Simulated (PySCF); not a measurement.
# C₄H₁₄AlBO: a tour of settings, part 2 of 4

PySCF 2.14.0. Atoms count from 0. Earlier steps stand in the parts before.

## 4. J couplings: B3LYP/6-31G*

The job: settings as JSON, then the geometry in Å.

```
{"job": {"kind": "j", "xc": "B3LYP", "basis": "6-31G*"}, "charge": 0, "multiplicity": 1}
C     -2.324622     1.100091    -0.867876
B     -1.189737     0.315438    -0.113146
C     -1.532547    -0.788993     0.949312
C      0.313188     0.628256    -0.517431
O      1.344078    -0.008714     0.245773
C      1.565001     0.559944     1.513269
Al     2.095628    -1.468016    -0.633813
H     -2.690176     0.473883    -1.682327
H     -1.998367     2.035528    -1.315489
H     -3.189812     1.305050    -0.241844
H     -0.739407    -1.529093     1.050158
H     -2.456796    -1.312588     0.714663
H     -1.684118    -0.346226     1.935068
H      0.450828     0.218242    -1.529673
H      0.547753     1.698296    -0.592499
H      2.345572    -0.034852     1.985911
H      0.656567     0.531622     2.119237
H      1.901818     1.596936     1.415396
H      0.813841    -2.341283    -0.933113
H      2.704903    -0.713805    -1.884702
H      3.057483    -1.902772     0.537358
```

Level: B3LYP/6-31G* indirect spin-spin coupling, non-relativistic, gas phase.

The program printed:

```text
coarse grid: 16824 points
cycle   1  E = -503.3171614756  dE =  3.865e-01  |g| = 6.302e-01  |ddm| = 3.747e+00
cycle   2  E = -503.2823651172  dE =  3.480e-02  |g| = 7.666e-01  |ddm| = 1.203e+00
cycle   3  E = -503.4105648854  dE = -1.282e-01  |g| = 1.161e-01  |ddm| = 7.064e-01
cycle   4  E = -503.4128694338  dE = -2.305e-03  |g| = 3.771e-02  |ddm| = 1.071e-01
cycle   5  E = -503.4131908433  dE = -3.214e-04  |g| = 4.503e-03  |ddm| = 3.438e-02
cycle   6  E = -503.4131955281  dE = -4.685e-06  |g| = 1.348e-03  |ddm| = 5.439e-03
final grid: 154352 points
cycle   7  E = -503.3465524197  dE = -3.568e-05  |g| = 7.888e-03  |ddm| = 2.600e-02
cycle   8  E = -503.3465481564  dE =  4.263e-06  |g| = 9.064e-03  |ddm| = 1.372e-02
cycle   9  E = -503.3465684123  dE = -2.026e-05  |g| = 7.648e-04  |ddm| = 7.112e-03
cycle  10  E = -503.3465685145  dE = -1.021e-07  |g| = 2.266e-04  |ddm| = 7.327e-04
cycle  11  E = -503.3465685239  dE = -9.448e-09  |g| = 4.935e-05  |ddm| = 2.354e-04
cycle  12  E = -503.3465685245  dE = -5.620e-10  |g| = 1.359e-05  |ddm| = 5.847e-05
converged SCF energy = -503.3465685245

Indirect spin-spin couplings (Hz)
  i      j    bonds     total        FC       PSO       DSO        SD
  0 C    1 B    1     63.760    64.931    -1.693     0.207     0.315
  0 C    2 C    2      2.270     2.427    -0.155    -0.002         -
  0 C    3 C    2      7.807     7.850    -0.080     0.036         -
  0 C    4 O    3     -1.774    -1.874     0.082     0.019         -
  0 C    7 H    1    130.055   127.878     1.541     0.636         -
  0 C    8 H    1    136.263   134.258     1.381     0.624         -
  0 C    9 H    1    137.954   135.966     1.368     0.620         -
  0 C   10 H    3      5.126     5.264     0.168    -0.307         -
  0 C   11 H    3      2.690     2.696    -0.047     0.041         -
  0 C   12 H    3     -0.443    -0.378     0.056    -0.121         -
  0 C   13 H    3     -0.337    -0.369    -0.015     0.048         -
  0 C   14 H    3      0.306     0.304    -0.058     0.060         -
  1 B    2 C    1     65.605    66.831    -1.758     0.222     0.310
  1 B    3 C    1     67.689    68.720    -1.666     0.293     0.341
  1 B    4 O    2     -0.672    -0.748     0.150    -0.028    -0.046
  1 B    5 C    3      0.192     0.205    -0.006     0.008    -0.015
  1 B    6 Al   3     -0.059    -0.019    -0.018    -0.020    -0.002
  1 B    7 H    2     -1.294    -1.397    -0.018    -0.086     0.206
  1 B    8 H    2     -4.223    -3.701    -0.355    -0.213     0.046
  1 B    9 H    2     -2.419    -2.024    -0.271    -0.194     0.069
  1 B   10 H    2     -4.545    -4.132    -0.374    -0.094     0.055
  1 B   11 H    2     -3.335    -2.916    -0.322    -0.160     0.064
  1 B   12 H    2      0.385     0.303    -0.024    -0.096     0.202
  1 B   13 H    2     -1.639    -1.777    -0.144     0.128     0.154
  1 B   14 H    2      1.566     1.804    -0.227    -0.075     0.064
  1 B   15 H    4     -0.339    -0.161     0.176    -0.341    -0.013
  2 C    3 C    2      2.228     2.315    -0.115     0.027         -
  2 C    4 O    3     -0.590    -0.658     0.093    -0.025         -
  2 C    5 C    4      0.508     0.480     0.011     0.017         -
  2 C    6 Al   4      1.068     1.058     0.014    -0.004         -
  2 C    7 H    3     -0.319    -0.267     0.033    -0.085         -
  2 C    8 H    3      5.513     5.667     0.178    -0.332         -
  2 C    9 H    3      2.205     2.221    -0.050     0.034         -
  2 C   10 H    1    139.581   137.664     1.190     0.728         -
  2 C   11 H    1    138.005   136.005     1.335     0.664         -
  2 C   12 H    1    129.290   126.997     1.588     0.705         -
  2 C   13 H    3     -0.157    -0.121     0.099    -0.135         -
  2 C   14 H    3      1.084     1.190     0.169    -0.275         -
  2 C   16 H    5      0.382     0.177    -0.161     0.365         -
  2 C   18 H    5      2.652     2.544    -0.082     0.190         -
  3 C    4 O    1      6.618     8.460    -1.677    -0.166         -
  3 C    5 C    2     -0.978    -0.769    -0.190    -0.018         -
  3 C    6 Al   2     -0.065     0.057    -0.113    -0.009         -
  3 C    7 H    3     -0.365    -0.374     0.048    -0.039         -
  3 C    8 H    3      4.020     3.859    -0.048     0.209         -
  3 C    9 H    3      6.201     6.265     0.164    -0.228         -
  3 C   10 H    3      2.138     2.122    -0.129     0.145         -
  3 C   11 H    3      2.938     3.032     0.144    -0.237         -
  3 C   12 H    3     -0.401    -0.347     0.039    -0.093         -
  3 C   13 H    1    143.942   142.749     0.066     1.127         -
  3 C   14 H    1    151.476   150.354     0.042     1.080         -
  3 C   15 H    3      8.006     8.232     0.327    -0.554         -
  3 C   16 H    3      0.959     0.937    -0.042     0.063         -
  3 C   17 H    3      2.043     2.003     0.022     0.019         -
  3 C   18 H    3      1.691     1.630    -0.062     0.123         -
  3 C   19 H    3      2.730     2.712    -0.068     0.086         -
  3 C   20 H    3      3.797     4.044     0.131    -0.378         -
  4 O    5 C    1      3.015     4.088    -0.922    -0.152         -
  4 O    7 H    4      0.314     0.250    -0.022     0.086         -
  4 O    8 H    4      0.200     0.132    -0.001     0.069         -
  4 O    9 H    4     -0.906    -0.976    -0.038     0.107         -
  4 O   11 H    4     -0.289    -0.355    -0.039     0.104         -
  4 O   12 H    4      0.185     0.162     0.030    -0.006         -
  4 O   13 H    2     -6.596    -5.752    -0.750    -0.095         -
  4 O   14 H    2     -2.623    -2.068    -0.547    -0.007         -
  4 O   15 H    2     -5.909    -5.290    -0.599    -0.020         -
  4 O   16 H    2     -2.372    -1.972    -0.430     0.030         -
  4 O   17 H    2     -2.781    -2.377    -0.447     0.043         -
  4 O   18 H    2     -5.802    -5.799     0.039    -0.042         -
  4 O   19 H    2     -7.273    -7.284     0.064    -0.052         -
  4 O   20 H    2     -9.247    -9.246     0.076    -0.078         -
  5 C    6 Al   2      1.381     1.763    -0.316    -0.065         -
  5 C   10 H    5      0.277     0.190    -0.076     0.164         -
  5 C   11 H    5      0.512     0.598     0.155    -0.241         -
  5 C   12 H    5      0.518     0.492    -0.102     0.128         -
  5 C   13 H    3      7.439     7.661     0.339    -0.561         -
  5 C   14 H    3      2.282     2.237    -0.009     0.054         -
  5 C   15 H    1    155.534   154.659     0.028     0.846         -
  5 C   16 H    1    154.627   153.685     0.040     0.902         -
  5 C   17 H    1    154.937   154.008     0.071     0.859         -
  5 C   18 H    3      1.051     1.216     0.127    -0.291         -
  5 C   19 H    3      0.662     0.815     0.122    -0.275         -
  5 C   20 H    3      2.577     2.520    -0.027     0.084         -
  6 Al  10 H    5      0.287     0.236    -0.175     0.225         -
  6 Al  13 H    3      0.832     0.760    -0.229     0.302         -
  6 Al  14 H    3      0.467     0.663     0.134    -0.330         -
  6 Al  15 H    3      0.799     0.896    -0.124     0.027         -
  6 Al  16 H    3      0.477     0.727     0.083    -0.334         -
  6 Al  17 H    3      0.477     0.736     0.084    -0.343         -
  6 Al  18 H    1    195.396   196.599    -1.550     0.347         -
  6 Al  19 H    1    194.626   195.879    -1.579     0.327         -
  6 Al  20 H    1    189.838   191.096    -1.587     0.329         -
  7 H    8 H    2    -18.183   -17.231     1.508    -2.460         -
  7 H    9 H    2    -20.632   -19.730     1.501    -2.403         -
  7 H   10 H    4      0.361     0.752     0.485    -0.877         -
  7 H   11 H    4      0.628     0.522    -0.349     0.455         -
  7 H   12 H    4      3.262     3.777     0.702    -1.218         -
  7 H   13 H    4      3.334     3.151    -0.336     0.519         -
  7 H   14 H    4      1.597     1.934     0.488    -0.825         -
  7 H   15 H    6     -0.382    -0.003     0.595    -0.974         -
  7 H   16 H    6     -0.223     0.030     0.429    -0.683         -
  7 H   17 H    6     -0.306     0.000     0.506    -0.812         -
  7 H   18 H    6      0.193    -0.007    -0.114     0.314         -
  7 H   20 H    6     -0.364     0.027     0.271    -0.662         -
  8 H    9 H    2    -13.075   -11.985     1.546    -2.635         -
  8 H   11 H    4      0.281     0.847     0.818    -1.385         -
  8 H   13 H    4      0.518     0.393    -0.208     0.332         -
  8 H   14 H    4      0.445    -0.078    -0.889     1.412         -
  8 H   15 H    6     -0.339    -0.000     0.555    -0.894         -
  8 H   20 H    6     -0.334     0.048     0.347    -0.729         -
  9 H   10 H    4      0.526     1.057     0.782    -1.313         -
  9 H   11 H    4      0.593     0.460    -0.407     0.540         -
  9 H   12 H    4      0.669     0.631    -0.243     0.281         -
  9 H   13 H    4      0.294     0.780     0.789    -1.275         -
  9 H   15 H    6     -0.293     0.036     0.513    -0.842         -
  9 H   17 H    6     -0.201    -0.011     0.277    -0.467         -
  9 H   19 H    6     -0.214     0.068     0.400    -0.682         -
  9 H   20 H    6     -0.342     0.011     0.367    -0.720         -
 10 H   11 H    2    -13.089   -12.124     1.365    -2.331         -
 10 H   12 H    2    -18.790   -17.995     1.343    -2.138         -
 10 H   13 H    4     -0.196    -0.134     0.083    -0.145         -
 10 H   16 H    6      0.655     0.068    -0.978     1.564         -
 10 H   17 H    6     -0.264     0.097     0.609    -0.970         -
 10 H   18 H    6      0.993    -0.102    -1.018     2.113         -
 10 H   19 H    6     -0.454     0.101     0.110    -0.665         -
 10 H   20 H    6      0.156     0.040    -0.345     0.462         -
 11 H   12 H    2    -20.420   -19.593     1.438    -2.265         -
 11 H   13 H    4      1.567     1.881     0.441    -0.754         -
 11 H   14 H    4     -1.699    -1.116     0.873    -1.456         -
 11 H   15 H    6     -0.447    -0.048     0.610    -1.009         -
 11 H   17 H    6     -0.338     0.120     0.734    -1.192         -
 11 H   19 H    6     -0.367     0.057     0.339    -0.763         -
 11 H   20 H    6     -0.363    -0.011     0.295    -0.646         -
 12 H   13 H    4      1.094     1.643     0.863    -1.412         -
 12 H   14 H    4      1.857     2.199     0.433    -0.774         -
 12 H   16 H    6      1.026     0.041    -1.387     2.372         -
 12 H   18 H    6      0.530     0.653     0.388    -0.511         -
 12 H   19 H    6     -0.164     0.322     0.458    -0.944         -
 12 H   20 H    6     -0.205     0.011     0.211    -0.427         -
 13 H   14 H    2    -20.604   -20.103     0.810    -1.312         -
 13 H   15 H    4      1.058     1.792     1.270    -2.004         -
 13 H   16 H    4     -1.046    -0.360     1.168    -1.854         -
 13 H   17 H    4     -0.509     0.038     0.919    -1.465         -
 13 H   18 H    4      0.683     0.057    -0.834     1.460         -
 13 H   19 H    4     -0.933    -1.871    -1.034     1.972         -
 13 H   20 H    4     -0.800     0.402     0.308    -1.510         -
 14 H   15 H    4     -0.771    -0.094     1.057    -1.735         -
 14 H   16 H    4      0.942     1.136     0.110    -0.304         -
 14 H   17 H    4      0.793     0.210    -1.106     1.688         -
 14 H   18 H    4     -0.329     0.232     0.736    -1.297         -
 14 H   19 H    4     -0.389    -0.403     0.064    -0.050         -
 14 H   20 H    4      0.167     0.861     0.658    -1.352         -
 15 H   16 H    2    -14.346   -13.257     1.142    -2.231         -
 15 H   17 H    2    -14.606   -13.504     1.209    -2.311         -
 15 H   18 H    4     -0.469     0.159     0.243    -0.871         -
 15 H   19 H    4     -0.356     0.213     0.226    -0.795         -
 15 H   20 H    4      0.344    -0.730    -0.944     2.017         -
 16 H   17 H    2    -10.260    -9.232     1.129    -2.157         -
 16 H   18 H    4     -0.487    -0.178     0.307    -0.616         -
 16 H   20 H    4     -0.342    -0.096     0.400    -0.646         -
 17 H   19 H    4     -0.416    -0.160     0.261    -0.517         -
 17 H   20 H    4     -0.353    -0.072     0.457    -0.738         -
 18 H   19 H    2     13.952    15.480    -0.070    -1.458         -
 18 H   20 H    2     11.607    13.319    -0.048    -1.664         -
 19 H   20 H    2     11.079    12.803    -0.014    -1.710         -
```

Wall time 26 s (1 thread of Arm Neoverse V1, shared host); peak memory 0.84 GiB.

The basis is not made for couplings: without tight functions at the nuclei these values are rough.

Beyond four bonds or across contacts, the largest of 1 Hz or more: C2–H18 2.7 Hz, H12–H16 1.0 Hz.

A choice of the couplings up to four bonds, sorted by the number of bonds, with means over like pairs; isotopes 27Al, 11B, 13C, 1H, 17O:

```tsv
pair	bonds	J (Hz)	Fermi contact (Hz)
Al6–H18	1	193.3	194.5
C5–H15	1	155.0	154.1
C3–H13	1	147.7	146.6
C0–H7	1	135.2	133.1
B1–C3	1	67.7	68.7
C0–B1	1	64.7	65.9
C3–O4	1	6.6	8.5
O4–C5	1	3.0	4.1
H13–H14	2	-20.6	-20.1
H7–H8	2	-17.4	-16.4
H15–H16	2	-13.1	-12.0
H18–H19	2	12.2	13.9
O4–H18	2	-7.4	-7.4
C0–C3	2	5.0	5.1
O4–H13	2	-4.6	-3.9
O4–H15	2	-3.7	-3.2
B1–H7	2	-2.6	-2.3
C5–H13	3	4.9	4.9
C3–H15	3	3.7	3.7
C3–H18	3	2.7	2.8
C0–H10	3	2.5	2.5
C3–H7	3	2.4	2.4
C5–H18	3	1.4	1.5
C0–O4	3	-1.2	-1.3
```

Means hide unlike values in this fixed geometry: C0–C3 from 2.2 to 7.8 Hz; B1–H7 from -4.5 to 0.4 Hz; C5–H13 from 2.3 to 7.4 Hz. They hold only if the pairs exchange fast.

The spin-dipole term was solved for some atoms only; pairs without it lack that part.

The response was solved for the nuclei of B, C, H alone, so couplings that need other nuclei can be missing.

Quadrupole couplings from the field gradients of the same density:

```tsv
atom	isotope	eQq/h (MHz)	η
Al6	27Al	24.3	0.08
O4	17O	11.2	0.68
B1	11B	5.101	0.09
```

Shifts (PBE0/pcSseg-1, unscaled) and these couplings together give the proton spectrum at 500 MHz below. Couplings to quadrupolar nuclei are left out.

¹H NMR δ 4.54 (s, 2H), 4.25 (br, 3H), 3.80 (s, 3H), 1.04 (s, 6H).

(Continued in part 3 of 4.)
